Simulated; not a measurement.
**Li2Ta: one candidate structure**

Aim: relax Li2Ta from this start, random cell with space group Immm (No. 71), and see where it ends.

Method: DFT PBE, scalar-relativistic, plane waves, PAW.

**1. The starting structure**

It takes space group Immm (No. 71, orthorhombic). Conventional cell: a = 5.278 Å, b = 5.957 Å, c = 6.347 Å, α = 90.00°, β = 90.00°, γ = 90.00°. Li (site symmetry m) has 4 Ta at 2.49 to 2.61 Å and 3 Li at 2.67 to 2.78 Å as nearest neighbours. Around Ta (site symmetry 2mm) lie 1 Ta at 2.40 Å and 8 Li at 2.49 to 2.61 Å.

As a file:

```cif
data_structure
_symmetry_space_group_name_H-M 'P 1'
_symmetry_Int_Tables_number 1
_cell_length_a 5.0896
_cell_length_b 5.0896
_cell_length_c 5.0896
_cell_angle_alpha 117.542
_cell_angle_beta 108.371
_cell_angle_gamma 102.852
_cell_volume 99.76
loop_
_atom_site_label
_atom_site_type_symbol
_atom_site_fract_x
_atom_site_fract_y
_atom_site_fract_z
_atom_site_occupancy
Li1 Li 0.03101 0.28101 0.75000 1
Li2 Li 0.53101 0.28101 0.25000 1
Li3 Li 0.46899 0.71899 0.75000 1
Li4 Li 0.96899 0.71899 0.25000 1
Ta1 Ta 0.50000 0.77272 0.27272 1
Ta2 Ta 0.50000 0.22728 0.72728 1
```

**2. Coarse relaxation**

Contents of input.yaml:

```yaml
crystal:
  lattice:
    - [-2.6387845871, 2.9782650275, 3.1735179088]
    - [2.6387845871, -2.9782650275, 3.1735179088]
    - [2.6387845871, 2.9782650275, -3.1735179088]
  atoms:
    - { symbol: Li, position: [0.0310098593, 0.2810098593, 0.75] }
    - { symbol: Li, position: [0.5310098593, 0.2810098593, 0.25] }
    - { symbol: Li, position: [0.4689901407, 0.7189901407, 0.75] }
    - { symbol: Li, position: [0.9689901407, 0.7189901407, 0.25] }
    - { symbol: Ta, position: [0.5, 0.7727153316, 0.2727153316] }
    - { symbol: Ta, position: [0.5, 0.2272846684, 0.7272846684] }
basis:
  ecutwfc: 420
kpoints:
  mp_grid: { grid: [4, 4, 4] }
hamiltonian:
  xc: pbe
scf:
  occupations: { method: gaussian, width: 0.1 }
  lower_state_search: "off"
output:
  forces: true
  stress: true
  eigenvalues: true
relax:
  adjacent_minimum: "off"
  f_tol: 0.04
  max_steps: 70
  cell: { stress_tol: 0.4 }
```

On the command line:

```sh
$ dft run input.yaml --threads 1 --pin off --max-ram 2560MiB --backend cpu --events-out ev --progress --plain --runs-dir out
```

The program printed:

```text
Warning: RAYON_NUM_THREADS=1 ignored (pool sized by the plan → 1); use --threads N
Engine: dft, x86_64-unknown-linux-gnu
Pseudopotentials: kind: paw
Pseudopotential: Li, paw, valence charge 3, recommended cutoff 420 eV (normal), Li.paw
Pseudopotential: Ta, paw, valence charge 13, recommended cutoff 420 eV (normal), Ta.paw
Functional definition: PBE
  parameter kappa = 0.804
  parameter beta = 0.06672455060314922
  exchange = pbe_x(kappa = kappa, mu = beta*pi^2/3)
  correlation = pbe_c(beta = beta)
Crystal: 6 atoms, lattice volume = 99.763 Å³
Basis set: ecut = 420 eV, 1971 PW (Γ), exchange–correlation on 72×72×72 points (8 copies of the dense FFT grid, shifted against one another)
Bands: 25, of which v1, the nominal top of the filled ones, is band 19 counted from 1 (18 counted from 0)
Symmetry: 8 space group operations
Space group: Immm (ITA 71), of the structure as read, at distance tolerance 4.6e-5 Å
k-points: 18 of 64
Non-local potential: Li, projectors of the file, l = 0: 3, l = 1: 2, l = 2: 1
Non-local potential: Ta, projectors of the file, l = 0: 3, l = 1: 2, l = 2: 2, l = 3: 1
PAW form: soft (Blöchl's): semilocal exchange-correlation on the pseudo side does not see the compensation charge
PAW one-centre angular grid: Li, 110 points (default); XC on 64 Gauss nodes
PAW one-centre angular grid: Ta, 590 points (default); XC on 64 Gauss nodes
Initial density: superposition of atomic densities (neutral atoms: chi_scale 0, normalization atom), corrected by the library's trained network
Initial wavefunctions: pseudopotential atomic-orbital guess
Functional: x = pbe(κ = 0.804, μ = 0.2195149727645171), c = pbe(β = 0.06672455060314922)
SCF iter   1: F=—  HF=-20675.113922 eV  |F-HF|=—  |Δ(HF+E_count)|=         —  Δρ=1.07e-2  dr2=2.64e-1  ethr=1.77e-3  ⟨swp⟩=5.8  Hψ=1986  notcnv=0
preconditioner: auto → Kerker (q_TF=auto, 2.323 Å⁻¹)  [metal: Δε(μ)=0.034 eV  Ē_g=3.160 eV  σ=0.100 eV  W_gap=0.19  n_scr=16 (ndim 8)  ℏωp=13.9 eV  f_vac=0.008  D(μ)=5.04/eV (n_scr^D=46)]
SCF iter   2: F=—  HF=-20675.073385 eV  |F-HF|=—  |Δ(HF+E_count)|=   4.05e-2  Δρ=6.08e-3  dr2=9.32e-2  ethr=6.95e-4  ⟨swp⟩=1.1  Hψ=597  notcnv=0
SCF iter   3: F=—  HF=-20675.055084 eV  |F-HF|=—  |Δ(HF+E_count)|=   1.83e-2  Δρ=1.02e-3  dr2=2.16e-3  ethr=2.45e-4  ⟨swp⟩=2.0  Hψ=621  notcnv=0
SCF iter   4: F=—  HF=-20675.055303 eV  |F-HF|=—  |Δ(HF+E_count)|=   2.20e-4  Δρ=3.19e-4  dr2=2.11e-4  ethr=5.67e-6  ⟨swp⟩=2.0  Hψ=549  notcnv=0
SCF iter   5: F=—  HF=-20675.055356 eV  |F-HF|=—  |Δ(HF+E_count)|=   5.21e-5  Δρ=1.01e-4  dr2=1.73e-5  ethr=5.55e-7  ⟨swp⟩=2.0  Hψ=531  notcnv=0
SCF iter   6: F=—  HF=-20675.055344 eV  |F-HF|=—  |Δ(HF+E_count)|=   1.13e-5  Δρ=3.02e-5  dr2=1.57e-6  ethr=4.54e-8  ⟨swp⟩=2.0  Hψ=552  notcnv=0  defer=8
SCF iter   7: F=-20675.055344 eV  HF=-20675.055344 eV  |F-HF|=1.56e-8  |Δ(HF+E_count)|=   1.97e-7  Δρ=7.49e-6  dr2=8.41e-8  ethr=2.63e-10  ⟨swp⟩=6.6  Hψ=1938  notcnv=0
SCF 1 converged in 7 iterations: F = -20675.055344 eV  dr2 = 8.41e-8
relax step   1: F+E_penalty+E_count = -20675.05534448 eV  Δ(F+E_penalty+E_count) = +0.000e0 eV  max|allowed force component| = 5.882e-1 eV/Å  Δτ_max = 0.0000 Å  P = +15.444 GPa  Ω = 99.763 Å³  (7 SCF iters, dr2 threshold 1.00e-7 eV, accepted)
Crystal: 6 atoms, lattice volume = 112.285 Å³
Basis set: ecut = 420 eV, 2169 PW (Γ), exchange–correlation on 72×72×72 points (8 copies of the dense FFT grid, shifted against one another)
Initial density: handed on by an earlier stage of this run
Initial wavefunctions: those handed on with the density
iter 1 solved again at ethr=5.58e-4 eV; its pass at ethr=3.10e-3 eV (dr2=2.12e-1 eV) is discarded
SCF iter   1: F=—  HF=-20676.102970 eV  |F-HF|=—  |Δ(HF+E_count)|=         —  Δρ=7.67e-3  dr2=2.09e-1  ethr=5.58e-4  ⟨swp⟩=1.0  Hψ=2352  notcnv=0
preconditioner: auto → Kerker (q_TF=auto, 2.278 Å⁻¹)  [metal: Δε(μ)=0.030 eV  Ē_g=2.900 eV  σ=0.100 eV  W_gap=0.17  n_scr=16 (ndim 8)  ℏωp=13.1 eV  f_vac=0.008  D(μ)=4.94/eV (n_scr^D=46)]
SCF iter   2: F=—  HF=-20676.066342 eV  |F-HF|=—  |Δ(HF+E_count)|=   3.66e-2  Δρ=4.18e-3  dr2=6.72e-2  ethr=5.50e-4  ⟨swp⟩=1.0  Hψ=450  notcnv=0
SCF iter   3: F=—  HF=-20676.050157 eV  |F-HF|=—  |Δ(HF+E_count)|=   1.62e-2  Δρ=9.04e-4  dr2=3.45e-3  ethr=1.77e-4  ⟨swp⟩=2.0  Hψ=573  notcnv=0
SCF iter   4: F=—  HF=-20676.049748 eV  |F-HF|=—  |Δ(HF+E_count)|=   4.10e-4  Δρ=3.37e-4  dr2=3.36e-4  ethr=9.09e-6  ⟨swp⟩=2.0  Hψ=558  notcnv=0
SCF iter   5: F=—  HF=-20676.049805 eV  |F-HF|=—  |Δ(HF+E_count)|=   5.79e-5  Δρ=1.29e-4  dr2=3.37e-5  ethr=8.83e-7  ⟨swp⟩=2.0  Hψ=544  notcnv=0
SCF iter   6: F=—  HF=-20676.049817 eV  |F-HF|=—  |Δ(HF+E_count)|=   1.19e-5  Δρ=3.47e-5  dr2=2.18e-6  ethr=8.86e-8  ⟨swp⟩=2.1  Hψ=589  notcnv=0
SCF iter   7: F=-20676.049819 eV  HF=-20676.049819 eV  |F-HF|=5.26e-8  |Δ(HF+E_count)|=   1.48e-6  Δρ=8.91e-6  dr2=1.45e-7  ethr=1.58e-9  ⟨swp⟩=6.3  Hψ=1931  notcnv=0
SCF 2 converged in 7 iterations: F = -20676.049819 eV  dr2 = 1.45e-7
relax step   2: F+E_penalty+E_count = -20676.04981881 eV  Δ(F+E_penalty+E_count) = -9.945e-1 eV  max|allowed force component| = 2.750e-1 eV/Å  Δτ_max = 0.0459 Å  P = +7.633 GPa  Ω = 112.285 Å³  energy of the carried Pulay correction = -1.420e-3 eV  (7 SCF iters, dr2 threshold 6.00e-7 eV, accepted)
Crystal: 6 atoms, lattice volume = 121.815 Å³
Basis set: ecut = 420 eV, 2361 PW (Γ), exchange–correlation on 72×72×72 points (8 copies of the dense FFT grid, shifted against one another)
iter 1 solved again at ethr=7.20e-5 eV; its pass at ethr=3.10e-3 eV (dr2=2.73e-2 eV) is discarded
SCF iter   1: F=—  HF=-20676.547977 eV  |F-HF|=—  |Δ(HF+E_count)|=         —  Δρ=3.25e-3  dr2=2.69e-2  ethr=7.20e-5  ⟨swp⟩=1.1  Hψ=2695  notcnv=0
preconditioner: auto → LDOS  [metal: Δε(μ)=0.027 eV  Ē_g=2.775 eV  σ=0.100 eV  W_gap=0.15  n_scr=16 (ndim 8)  ℏωp=12.6 eV  f_vac=0.015  D(μ)=4.52/eV (n_scr^D=34)  β→1.0]
SCF iter   2: F=—  HF=-20676.544145 eV  |F-HF|=—  |Δ(HF+E_count)|=   3.83e-3  Δρ=1.80e-3  dr2=9.09e-3  ethr=7.07e-5  ⟨swp⟩=2.0  Hψ=626  notcnv=0
preconditioner: auto → Kerker (q_TF=auto, 2.247 Å⁻¹)  [metal: Δε(μ)=0.026 eV  Ē_g=2.772 eV  σ=0.100 eV  W_gap=0.14  n_scr=16 (ndim 8)  ℏωp=12.6 eV  f_vac=0.008  D(μ)=4.57/eV (n_scr^D=34)  β→0.5]
SCF iter   3: F=—  HF=-20676.542396 eV  |F-HF|=—  |Δ(HF+E_count)|=   1.75e-3  Δρ=6.44e-4  dr2=6.72e-4  ethr=2.39e-5  ⟨swp⟩=2.1  Hψ=579  notcnv=0
SCF iter   4: F=—  HF=-20676.542461 eV  |F-HF|=—  |Δ(HF+E_count)|=   6.56e-5  Δρ=1.58e-4  dr2=6.37e-5  ethr=1.77e-6  ⟨swp⟩=2.2  Hψ=597  notcnv=0
SCF iter   5: F=—  HF=-20676.542467 eV  |F-HF|=—  |Δ(HF+E_count)|=   6.24e-6  Δρ=5.66e-5  dr2=1.09e-5  ethr=1.68e-7  ⟨swp⟩=2.0  Hψ=654  notcnv=0
SCF iter   6: F=—  HF=-20676.542469 eV  |F-HF|=—  |Δ(HF+E_count)|=   1.86e-6  Δρ=2.54e-5  dr2=1.91e-6  ethr=2.86e-8  ⟨swp⟩=2.5  Hψ=739  notcnv=0
SCF iter   7: F=-20676.542470 eV  HF=-20676.542470 eV  |F-HF|=3.30e-8  |Δ(HF+E_count)|=   8.42e-7  Δρ=8.04e-6  dr2=1.70e-7  ethr=1.58e-9  ⟨swp⟩=5.3  Hψ=1708  notcnv=0
SCF 3 converged in 7 iterations: F = -20676.542470 eV  dr2 = 1.70e-7
relax step   3: F+E_penalty+E_count = -20676.54247009 eV  Δ(F+E_penalty+E_count) = -4.927e-1 eV  max|allowed force component| = 2.034e-1 eV/Å  Δτ_max = 0.0449 Å  P = +3.863 GPa  Ω = 121.815 Å³  energy of the carried Pulay correction = -2.393e-3 eV  (7 SCF iters, dr2 threshold 6.00e-7 eV, accepted)
[... from here on, the SCF cycles and remarks between the steps are left out ...]
relax step   4: F+E_penalty+E_count = -20677.03598838 eV  Δ(F+E_penalty+E_count) = -4.935e-1 eV  max|allowed force component| = 4.598e-1 eV/Å  Δτ_max = 0.1508 Å  P = +2.701 GPa  Ω = 126.441 Å³  energy of the carried Pulay correction = -2.837e-3 eV  (7 SCF iters, dr2 threshold 6.00e-7 eV, accepted)
relax step   5: F+E_penalty+E_count = -20677.41681161 eV  Δ(F+E_penalty+E_count) = -3.808e-1 eV  max|allowed force component| = 4.413e-1 eV/Å  Δτ_max = 0.1142 Å  P = +0.748 GPa  Ω = 134.255 Å³  energy of the carried Pulay correction = -3.547e-3 eV  (7 SCF iters, dr2 threshold 6.00e-7 eV, accepted)
relax step   6: F+E_penalty+E_count = -20677.59514930 eV  Δ(F+E_penalty+E_count) = -1.783e-1 eV  max|allowed force component| = 2.531e-1 eV/Å  Δτ_max = 0.0930 Å  P = +0.197 GPa  Ω = 139.069 Å³  energy of the carried Pulay correction = -3.961e-3 eV  (7 SCF iters, dr2 threshold 6.00e-7 eV, accepted)
relax step   7: F+E_penalty+E_count = -20677.62262453 eV  Δ(F+E_penalty+E_count) = -2.748e-2 eV  max|allowed force component| = 3.317e-2 eV/Å  Δτ_max = 0.0341 Å  P = -0.030 GPa  Ω = 141.763 Å³  energy of the carried Pulay correction = -4.186e-3 eV  (6 SCF iters, dr2 threshold 6.00e-7 eV, accepted)
relax step   8: F+E_penalty+E_count = -20677.66525373 eV  Δ(F+E_penalty+E_count) = -4.263e-2 eV  max|allowed force component| = 3.338e-2 eV/Å  Δτ_max = 0.0000 Å  P = +0.334 GPa  Ω = 141.763 Å³  stress off target by 5.22e-1 GPa  SCF on the basis re-selected at this cell (its energy is not comparable with the rows above)  (7 SCF iters)
relax step   9: F+E_penalty+E_count = -20677.66823208 eV  Δ(F+E_penalty+E_count) = -2.978e-3 eV  max|allowed force component| = 4.292e-3 eV/Å  Δτ_max = 0.0140 Å  P = -0.308 GPa  Ω = 144.644 Å³  energy of the carried Pulay correction = -2.603e-4 eV  (5 SCF iters, dr2 threshold 6.00e-7 eV, accepted)
relax step  10: F+E_penalty+E_count = -20677.66936342 eV  Δ(F+E_penalty+E_count) = -1.131e-3 eV  max|allowed force component| = 5.161e-3 eV/Å  Δτ_max = 0.0009 Å  P = +0.124 GPa  Ω = 143.044 Å³  energy of the carried Pulay correction = -1.136e-4 eV  (5 SCF iters, dr2 threshold 6.00e-7 eV, accepted)
iter 1 solved again at ethr=1.85e-8 eV; its pass at ethr=3.10e-3 eV (dr2=7.04e-6 eV) is discarded
SCF iter   1: F=—  HF=-20677.669145 eV  |F-HF|=—  |Δ(HF+E_count)|=         —  Δρ=9.24e-5  dr2=6.16e-7  ethr=1.85e-8  ⟨swp⟩=3.3  Hψ=3374  notcnv=0
preconditioner: auto → LDOS  [metal: Δε(μ)=0.067 eV  Ē_g=2.951 eV  σ=0.100 eV  W_gap=0.36  n_scr=16 (ndim 8)  ℏωp=11.6 eV  f_vac=0.029  D(μ)=4.76/eV (n_scr^D=36)  β→1.0]
SCF iter   2: F=—  HF=-20677.669480 eV  |F-HF|=—  |Δ(HF+E_count)|=   3.34e-4  Δρ=5.76e-6  dr2=1.69e-7  ethr=1.62e-9  ⟨swp⟩=2.0  Hψ=759  notcnv=0
SCF iter   3: F=—  HF=-20677.669480 eV  |F-HF|=—  |Δ(HF+E_count)|=   1.82e-7  Δρ=3.15e-6  dr2=2.42e-8  ethr=4.44e-10  ⟨swp⟩=2.0  Hψ=636  notcnv=0
SCF iter   4: F=—  HF=-20677.669480 eV  |F-HF|=—  |Δ(HF+E_count)|=   1.34e-7  Δρ=1.29e-6  dr2=3.87e-9  ethr=6.36e-11  ⟨swp⟩=2.0  Hψ=666  notcnv=0
SCF iter   5: F=-20677.669480 eV  HF=-20677.669480 eV  |F-HF|=9.46e-10  |Δ(HF+E_count)|=   3.23e-8  Δρ=3.78e-7  dr2=6.47e-10  ethr=1.01e-11  ⟨swp⟩=4.7  Hψ=1478  notcnv=0
SCF 11 converged in 5 iterations: F = -20677.669480 eV  dr2 = 6.47e-10
relax step  11: F+E_penalty+E_count = -20677.66947981 eV  Δ(F+E_penalty+E_count) = -1.164e-4 eV  max|allowed force component| = 5.217e-3 eV/Å  Δτ_max = 0.0000 Å  P = +0.124 GPa  Ω = 143.044 Å³  stress off target by 2.36e-1 GPa  SCF on the basis re-selected at this cell (its energy is not comparable with the rows above)  (5 SCF iters)
basis re-selected at this cell: Δ(F+E_penalty+E_count) = -1.164e-4 eV, ΔP = +0.001 GPa vs the last step (what re-selecting the basis moved, of the pressure what is left beyond the Pulay correction that the steps carried, after the strain that the cell walked since its last selection, with what the two solves' SCF thresholds leave and, on support functions, any second-order correction that the steps lacked; it is no measure of the basis error at this ecutwfc). This SCF's stress stands 2.36e-1 GPa from its target on what of the cell is left free (relax.cell.stress_tol is 4.00e-1 GPa) and its largest allowed force component is 5.22e-3 eV/Å (relax.f_tol is 4.00e-2 eV/Å): within both
SCF converged after 5 iterations
Free energy (F): -20677.669480 eV
Harris-Foulkes:  -20677.669480 eV  (|F-HF|=9.46e-10)
Internal energy: -20677.645668 eV  (E = F + TS)
E sigma→0 (E₀):  -20677.657574 eV
Entropy (-TS):   -0.023812 eV (-3.969 meV/atom)
Fermi energy:    4.239647 eV
--- Per-component energies (eV) ---
  E_band       = -902.924366
  E_kinetic    = 813.522071
  E_local      = -3504.159091  (includes V_loc(G=0)·N_el)
  E_nonlocal   = -100.277251
  E_hartree    = 1308.953303
  E_xc         = -472.851498
  E_vxc        = -454.162912  (∫ρ·V_xc dr)
  E_paw        = -16877.279492  (= ΣΔE_a)
  E_vpaw       = -275.755498  (= ΣTr[D̂ρ^β])
  E_aug_tail   = 0.000370  (compensation charges beyond the density's cutoff)
  E_ewald      = -1845.554080
  E_smearing   = -0.023812  (= −TS)
  E_closure    = 0.000000  (closes the sum)
  Σ components = -20677.669480   (vs F -20677.669480, Δ=0.00e0)
--- Forces (eV/Å), atoms counted from 1 ---
  atom   1  Li     0.00000000    -0.00521744     0.00465703
  atom   2  Li     0.00000000     0.00521744     0.00465703
  atom   3  Li     0.00000000    -0.00521744    -0.00465703
  atom   4  Li     0.00000000     0.00521744    -0.00465703
  atom   5  Ta    -0.00040614     0.00000000     0.00000000
  atom   6  Ta     0.00040614     0.00000000     0.00000000
  max |Σ_I F_I| component: 0.00e0 eV/Å
--- Stress (GPa, compression-positive) ---
        0.235532       0.000000       0.000000
        0.000000       0.069875       0.000000
        0.000000       0.000000       0.066950
  P = ⅓ Tr σ = 0.1241 GPa (1.241 kbar)
--- Band table (eV; the first three rows and the last of 18) ---
  k-point 0: bands = ["-63.3637", "-63.0804", "-41.5187", "-41.5063", "-41.4962", "-41.4962", "-31.0164", "-29.9948", "-29.9948", "-29.6452", "-29.6452", "-28.2969", "-0.4736", "1.8722", "2.2412", "2.2413", "3.1732", "4.0432", "4.8361", "4.8363", "6.1093", "6.1730", "6.4289", "6.5414", "7.3504"]
  k-point 1: bands = ["-63.3228", "-63.1224", "-41.5157", "-41.5055", "-41.4992", "-41.4971", "-30.6638", "-29.9452", "-29.9452", "-29.6981", "-29.6981", "-28.7501", "0.3018", "2.6627", "2.6814", "2.8263", "3.4340", "3.9567", "4.3057", "4.7079", "4.7587", "5.3874", "5.7655", "6.9513", "7.2839"]
  k-point 2: bands = ["-63.2232", "-63.2232", "-41.5106", "-41.5044", "-41.5043", "-41.4982", "-29.8240", "-29.8239", "-29.8228", "-29.8228", "-29.7563", "-29.7561", "1.9558", "1.9908", "3.4807", "3.4939", "3.6919", "3.8293", "4.5631", "4.5907", "4.7668", "4.8909", "5.7979", "5.8238", "6.5659"]
  k-point 17: bands = ["-63.3637", "-63.0804", "-41.5126", "-41.5126", "-41.5024", "-41.4901", "-31.0161", "-29.9945", "-29.9945", "-29.6450", "-29.6450", "-28.2969", "-0.0579", "2.2152", "2.2152", "2.6233", "2.8163", "3.5649", "3.5655", "4.0867", "4.2225", "5.5946", "6.6081", "6.6274", "7.3670"]
--- Relaxed structure (9 steps of the walk, 9 accepted, 2 SCFs on fresh bases) ---
  F+E_penalty+E_count = -20677.66947981 eV   max|allowed force component| = 5.217e-3 eV/Å   (the final SCF, on the basis selected at the relaxed cell)
  cell:  # Å, volume = 143.0441 Å³
    - [-2.457885940455569, 3.814151105981186, 3.814610419310125]
    - [2.457885940455569, -3.814151105981186, 3.814610419310125]
    - [2.457885940455569, 3.814151105981186, -3.814610419310125]
  atoms:
    - { symbol: Li, position: [1.8025360771195542e-5, 0.31168753503870017, 0.688330490322071] }
    - { symbol: Li, position: [0.6233570447166291, 0.31168753503870017, 0.31166950967792895] }
    - { symbol: Li, position: [0.3766429552833709, 0.6883124649612998, 0.688330490322071] }
    - { symbol: Li, position: [0.9999819746392291, 0.6883124649613002, 0.31166950967792906] }
    - { symbol: Ta, position: [0.5000000000000001, 0.7500025723176036, 0.2500025723176034] }
    - { symbol: Ta, position: [0.5, 0.24999742768239658, 0.7499974276823966] }
```

Run time: 26 s. Hardware: 1 thread of AMD EPYC 7B13 (Zen 3), shared host; peak memory 0.48 GiB.

The steps of the relaxation:

```
step  E - E(step 1) (eV/cell)  largest force component (eV/Å)  pressure (GPa)  volume (Å³)
   1                   0.0000                          0.5882           15.44        99.76
   2                  -0.9945                          0.2750            7.63       112.28
   3                  -1.4871                          0.2034            3.86       121.81
   4                  -1.9806                          0.4598            2.70       126.44
   5                  -2.3615                          0.4413            0.75       134.26
   6                  -2.5398                          0.2531            0.20       139.07
   7                  -2.5673                          0.0332           -0.03       141.76
   8                  -2.6099                          0.0334            0.33       141.76
   9                  -2.6129                          0.0043           -0.31       144.64
  10                  -2.6140                          0.0052            0.12       143.04
  11                  -2.6141                          0.0052            0.12       143.04
```

Step 1 is the start. Steps 8, 11 each repeat the geometry before them on a plane-wave basis chosen anew, so the energy can jump there without any move.

Lengths and angles in the start's conventional setting:

|  | before | after | change |
| --- | --- | --- | --- |
| a (Å) | 5.278 | 4.916 | -6.9 % |
| b (Å) | 5.957 | 7.628 | +28.1 % |
| c (Å) | 6.347 | 7.629 | +20.2 % |
| volume (Å³/atom) | 16.63 | 23.84 | +43.4 % |
| shortest distance (Å) | 2.399 | 2.458 | +2.5 % |
| space group (0.01 Å) | Immm | I4/mmm | changed |

Forces and stress were held to the start's 8 operations: a distortion of lower symmetry was not tested.

(Part 1 of 2 ends here.)
